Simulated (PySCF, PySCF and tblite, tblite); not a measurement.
# C₅H₇F₃O: a path driven as rotation about a bond, and NMR exchange

Aim: the barrier and rate of rotation about a bond in C₅H₇F₃O (`CO/C=C(/CF)C(F)F`), and what it does to NMR lines.

Programs: PySCF 2.14.0 with density-fitted response routines of our own, and tblite 0.8.0. All values are computed, except where a source is named. Atoms count from 0 throughout.

## 1. The starting structure

16 atoms, charge 0, multiplicity 1; geometry from: force field or distance geometry start.

Bonds of the start (Å): C0–H10 1.09, C0–H11 1.09, C0–H9 1.10, C0–O1 1.44, C2–C3 1.36, C2–H12 1.08, C3–C4 1.50, C3–C6 1.49, C4–F5 1.35, C4–H13 1.10, C4–H14 1.10, C6–F7 1.35, C6–F8 1.36, C6–H15 1.09, O1–C2 1.36.

## 2. GFN2-xTB relaxation, start minimum

What the job is given:

```
{"job": {"xc": "GFN2-xTB", "basis": "xTB", "kind": "relax"}, "charge": 0, "multiplicity": 1}
C      2.704100    -0.343200     0.625000
O      1.599600     0.283300    -0.063100
C      0.469000    -0.471700     0.010100
C     -0.756500     0.059500    -0.228400
C     -1.994100    -0.783900    -0.174800
F     -2.626700    -0.647100     1.013400
C     -0.994300     1.489900    -0.554400
F     -1.534200     1.600800    -1.790000
F     -1.890900     2.040600     0.303300
H      2.446300    -0.514200     1.683800
H      3.550300     0.334800     0.576100
H      2.968000    -1.284300     0.139500
H      0.606700    -1.515100     0.246500
H     -1.761800    -1.846800    -0.311400
H     -2.699400    -0.495200    -0.971400
H     -0.093500     2.101600    -0.515700
```

Started as:

```console
$ OMP_NUM_THREADS=1 python ens_run.py task.json out
```

The driver reads the study from task.json and runs its stages one after another.

Output:

```text
step      E/eV     max force
  0    -884.55423    1.649
  1    -884.60041    1.240
  2    -884.61723    0.265
  3    -884.62233    0.171
  4    -884.62901    0.204
  5    -884.63222    0.152
  6    -884.63537    0.130
  7    -884.63745    0.122
  8    -884.64033    0.159
  9    -884.64375    0.185
 10    -884.64745    0.141
 11    -884.65045    0.118
 12    -884.65278    0.118
 13    -884.65510    0.133
 14    -884.65753    0.120
 15    -884.65934    0.096
 16    -884.66060    0.087
 17    -884.66170    0.089
 18    -884.66286    0.097
 19    -884.66415    0.118
 20    -884.66552    0.137
 21    -884.66711    0.137
 22    -884.66904    0.125
 23    -884.67108    0.110
 24    -884.67285    0.091
 25    -884.67421    0.077
 26    -884.67519    0.077
 27    -884.67614    0.100
 28    -884.67709    0.090
 29    -884.67783    0.063
 30    -884.67844    0.070
 31    -884.67918    0.080
 32    -884.68027    0.095
 33    -884.68167    0.098
 34    -884.68302    0.073
 35    -884.68393    0.056
 36    -884.68450    0.046
 37    -884.68496    0.050
 38    -884.68529    0.040
 39    -884.68549    0.049
 40    -884.68570    0.034
 41    -884.68604    0.044
 42    -884.68662    0.063
 43    -884.68725    0.060
 44    -884.68814    0.073
 45    -884.68950    0.098
 46    -884.69177    0.132
 47    -884.69438    0.148
 48    -884.69425    0.289
 49    -884.69249    0.454
 50    -884.69971    0.102
 51    -884.70092    0.075
 52    -884.70227    0.073
 53    -884.70371    0.129
 54    -884.70539    0.123
 55    -884.70749    0.087
 56    -884.70864    0.101
 57    -884.71199    0.152
 58    -884.71577    0.174
 59    -884.71966    0.334
 60    -884.72114    0.256
 61    -884.72738    0.173
 62    -884.72965    0.135
 63    -884.73269    0.193
 64    -884.73515    0.124
 65    -884.73727    0.148
 66    -884.73895    0.080
 67    -884.74008    0.134
 68    -884.74149    0.097
 69    -884.74322    0.104
 70    -884.74558    0.103
 71    -884.74964    0.139
 72    -884.75375    0.186
 73    -884.75297    0.403
 74    -884.75934    0.335
 75    -884.76267    0.103
 76    -884.76584    0.113
 77    -884.77004    0.232
 78    -884.77292    0.114
 79    -884.77530    0.090
 80    -884.77644    0.071
 81    -884.77813    0.112
 82    -884.77931    0.070
 83    -884.78011    0.161
 84    -884.78112    0.065
 85    -884.78193    0.045
 86    -884.78248    0.038
 87    -884.78277    0.036
 88    -884.78299    0.033
 89    -884.78321    0.049
 90    -884.78341    0.030
 91    -884.78360    0.029
 92    -884.78377    0.026
 93    -884.78392    0.028
 94    -884.78414    0.037
 95    -884.78434    0.031
 96    -884.78449    0.030
 97    -884.78462    0.029
 98    -884.78480    0.038
 99    -884.78502    0.039
100    -884.78526    0.034
101    -884.78549    0.039
102    -884.78579    0.044
103    -884.78624    0.048
104    -884.78678    0.055
105    -884.78723    0.044
106    -884.78752    0.031
107    -884.78767    0.028
108    -884.78782    0.029
109    -884.78796    0.025
110    -884.78807    0.022
111    -884.78816    0.026
112    -884.78826    0.027
113    -884.78837    0.023
114    -884.78846    0.018
115    -884.78853    0.018
116    -884.78860    0.020
117    -884.78868    0.020
118    -884.78874    0.023
119    -884.78879    0.026
120    -884.78885    0.022
121    -884.78891    0.014
122    -884.78896    0.018
123    -884.78900    0.014
124    -884.78903    0.020
125    -884.78906    0.014
126    -884.78912    0.021
127    -884.78918    0.028
128    -884.78924    0.026
129    -884.78932    0.019
130    -884.78942    0.021
131    -884.78956    0.023
132    -884.78970    0.026
133    -884.78982    0.026
134    -884.78993    0.023
135    -884.79003    0.024
136    -884.79010    0.019
137    -884.79015    0.022
138    -884.79018    0.013
139    -884.79022    0.015
140    -884.79026    0.016
141    -884.79029    0.013
142    -884.79031    0.011
143    -884.79033    0.013
144    -884.79035    0.011
145    -884.79036    0.006
146    -884.79037    0.006
147    -884.79037    0.005
148    -884.79037    0.004
149    -884.79038    0.004
150    -884.79038    0.004
151    -884.79038    0.004
152    -884.79038    0.004
153    -884.79039    0.005
154    -884.79039    0.005
155    -884.79040    0.006
156    -884.79041    0.009
157    -884.79043    0.012
158    -884.79046    0.014
159    -884.79049    0.015
160    -884.79052    0.014
161    -884.79055    0.013
162    -884.79058    0.011
163    -884.79060    0.014
164    -884.79062    0.014
165    -884.79064    0.013
166    -884.79067    0.012
167    -884.79069    0.013
168    -884.79072    0.008
169    -884.79073    0.006
170    -884.79074    0.005
171    -884.79074    0.005
172    -884.79075    0.004
173    -884.79075    0.002
```

The energy fell by 0.237 eV, and the atoms moved 0.70 Å (root mean square).

## 3. Relaxed scan, rotation

What the job is given:

```
{"job": {"xc": "GFN2-xTB", "basis": "xTB", "coordinate": [["t", [3, 2, 1, 0], 0.5], ["t", [12, 2, 1, 0], 0.5]], "kind": "drive"}, "charge": 0, "multiplicity": 1}
C      2.681324    -0.298600     0.719369
O      1.530314     0.326856     0.187871
C      0.391341    -0.389019     0.259023
C     -0.779113     0.059366    -0.197308
C     -2.049527    -0.739154    -0.117589
F     -1.841429    -1.956924     0.472823
C     -0.916771     1.409127    -0.831259
F     -1.399222     1.311766    -2.100932
F     -1.822594     2.177566    -0.165452
H      2.557943    -0.512247     1.784910
H      3.499008     0.406019     0.582692
H      2.906943    -1.227344     0.187596
H      0.452937    -1.371950     0.712361
H     -2.451565    -0.929781    -1.120450
H     -2.801993    -0.212487     0.482563
H      0.034807     1.955750    -0.867629
```

Output:

```text
point  coordinate     E/eV
  0    104.800     -884.77638
  1    119.600     -884.75103
  2    134.400     -884.69552
  3    149.300     -884.62281
  4    164.500     -884.56098
  5    179.700     -884.51462
  6    194.900     -884.50207
  7    210.000     -884.49628
  8    225.500     -884.55054
  9    240.400     -884.60018
 10    255.200     -884.63173
 11    269.900     -884.63652
```

The highest point is number 7, 6.5 kcal/mol above the first.

## 4. Nudged elastic band, leg 1

The job, as its differences from that of step 3:

```diff
@@ -1,2 +1,2 @@
-{"job": {"xc": "GFN2-xTB", "basis": "xTB", "coordinate": [["t", [3, 2, 1, 0], 0.5], ["t", [12, 2, 1, 0], 0.5]], "kind": "drive"}, "charge": 0, "multiplicity": 1}
+{"job": {"xc": "GFN2-xTB", "basis": "xTB", "kind": "neb"}, "charge": 0, "multiplicity": 1}
 C      2.681324    -0.298600     0.719369
```

Output:

```text
image   E - E0 / eV
  0       0.0000
  1       0.0362
  2       0.1658
  3       0.2698
  4       0.2892
  5       0.1964
  6       0.1519
```

The highest point is number 4, 6.7 kcal/mol above the first.

## 5. Saddle search, leg 1

What the job is given:

```
{"job": {"xc": "GFN2-xTB", "basis": "xTB", "kind": "saddle"}, "charge": 0, "multiplicity": 1}
C      2.370667    -0.022711     0.247967
O      1.430510    -0.135420     1.306877
C      0.165705    -0.521538     1.042589
C     -0.694042    -0.049541     0.137372
C     -2.048753    -0.676791    -0.064171
F     -2.219451    -1.778885     0.725432
C     -0.432009     1.113439    -0.776798
F     -0.077083     0.708049    -2.032031
F     -1.558793     1.850681    -0.944849
H      2.897712    -0.977187     0.145379
H      3.084353     0.748816     0.532951
H      1.916929     0.223571    -0.709318
H     -0.172629    -1.297206     1.722313
H     -2.157127    -1.005154    -1.106346
H     -2.854655     0.024390     0.182250
H      0.348665     1.795488    -0.409617
```

Output:

```text
step      E/eV     max force
  0    -884.50152   0.0336
  1    -884.49841   0.1369
  2    -884.50138   0.0266
  3    -884.49965   0.1029
  4    -884.50096   0.0328
  5    -884.50026   0.0121
  6    -884.49960   0.0198
  7    -884.49913   0.0355
  8    -884.49906   0.0424
  9    -884.49911   0.0037
lowest wavenumbers (cm-1): -89.6 55.4 69.1 101.4 153.8 169.4
```

Point group C1; 1 imaginary mode, 90i cm⁻¹, carried by O1, C0, H10, H9. Steps downhill from it reached both ends.

## 6. Shieldings, start: BP86/pcSseg-1

What the job is given:

```
{"job": {"kind": "nmr", "xc": "BP86", "basis": "pcSseg-1", "pop": false}, "charge": 0, "multiplicity": 1}
C      2.681324    -0.298600     0.719369
O      1.530314     0.326856     0.187871
C      0.391341    -0.389019     0.259023
C     -0.779113     0.059366    -0.197308
C     -2.049527    -0.739154    -0.117589
F     -1.841429    -1.956924     0.472823
C     -0.916771     1.409127    -0.831259
F     -1.399222     1.311766    -2.100932
F     -1.822594     2.177566    -0.165452
H      2.557943    -0.512247     1.784910
H      3.499008     0.406019     0.582692
H      2.906943    -1.227344     0.187596
H      0.452937    -1.371950     0.712361
H     -2.451565    -0.929781    -1.120450
H     -2.801993    -0.212487     0.482563
H      0.034807     1.955750    -0.867629
```

Output:

```text
coarse grid: 14120 points
cycle   1  E = -569.1553621657  dE =  1.103e+00  |g| = 9.305e-01  |ddm| = 3.596e+00
cycle   2  E = -568.8071954367  dE =  3.482e-01  |g| = 1.738e+00  |ddm| = 2.116e+00
cycle   3  E = -569.2753613474  dE = -4.682e-01  |g| = 2.950e-01  |ddm| = 1.566e+00
cycle   4  E = -569.2925485721  dE = -1.719e-02  |g| = 1.267e-01  |ddm| = 3.635e-01
cycle   5  E = -569.2959919528  dE = -3.443e-03  |g| = 3.929e-02  |ddm| = 1.343e-01
cycle   6  E = -569.2963728792  dE = -3.809e-04  |g| = 9.904e-03  |ddm| = 4.550e-02
cycle   7  E = -569.2963929108  dE = -2.003e-05  |g| = 3.854e-03  |ddm| = 1.121e-02
cycle   8  E = -569.2963958293  dE = -2.918e-06  |g| = 8.243e-04  |ddm| = 3.551e-03
final grid: 139664 points
cycle   9  E = -569.4093490506  dE = -6.559e-05  |g| = 9.910e-03  |ddm| = 3.670e-02
cycle  10  E = -569.4092731950  dE =  7.586e-05  |g| = 2.185e-02  |ddm| = 2.238e-02
cycle  11  E = -569.4093645241  dE = -9.133e-05  |g| = 3.596e-03  |ddm| = 1.841e-02
cycle  12  E = -569.4093678735  dE = -3.349e-06  |g| = 6.879e-04  |ddm| = 3.643e-03
cycle  13  E = -569.4093678986  dE = -2.507e-08  |g| = 2.753e-04  |ddm| = 8.306e-04
cycle  14  E = -569.4093679161  dE = -1.755e-08  |g| = 5.738e-05  |ddm| = 2.371e-04
cycle  15  E = -569.4093679167  dE = -5.703e-10  |g| = 1.685e-05  |ddm| = 5.044e-05
converged SCF energy = -569.4093679167

GIAO shielding tensors (ppm)
atom      isotropic    diamagn.    paramagn.     s11        s22        s33       span
  0 C      119.083     243.593    -124.510     84.540     91.971    180.737     96.198
  1 O      226.178     398.593    -172.415    101.433    268.566    308.535    207.102
  2 C       31.483     255.609    -224.126    -44.854     47.757     91.546    136.400
  3 C       66.752     267.304    -200.551    -15.441     81.285    134.413    149.853
  4 C       96.518     237.677    -141.159     66.091     70.777    152.688     86.597
  5 F      442.587     474.261     -31.674    406.629    456.474    464.656     58.027
  6 C       61.029     241.390    -180.361     39.356     59.823     83.907     44.551
  7 F      293.786     471.074    -177.288    168.602    321.479    391.278    222.676
  8 F      293.798     471.076    -177.278    168.626    321.487    391.282    222.656
  9 H       27.801      28.549      -0.748     24.439     25.619     33.343      8.904
 10 H       27.628      27.793      -0.165     24.010     25.669     33.205      9.195
 11 H       27.801      28.547      -0.746     24.440     25.619     33.343      8.904
 12 H       25.401      33.966      -8.565     22.566     23.276     30.360      7.794
 13 H       25.869      27.056      -1.186     21.221     27.024     29.363      8.142
 14 H       25.869      27.056      -1.188     21.220     27.022     29.364      8.144
 15 H       24.414      30.312      -5.898     21.777     23.797     27.668      5.891
```

Wall time 55 s (1 thread of Arm Neoverse N1, shared host); peak memory 0.66 GiB.

In short: HOMO -5.81 eV, LUMO -1.08 eV; dipole 3.25 D.

[end of part 1 of 2]
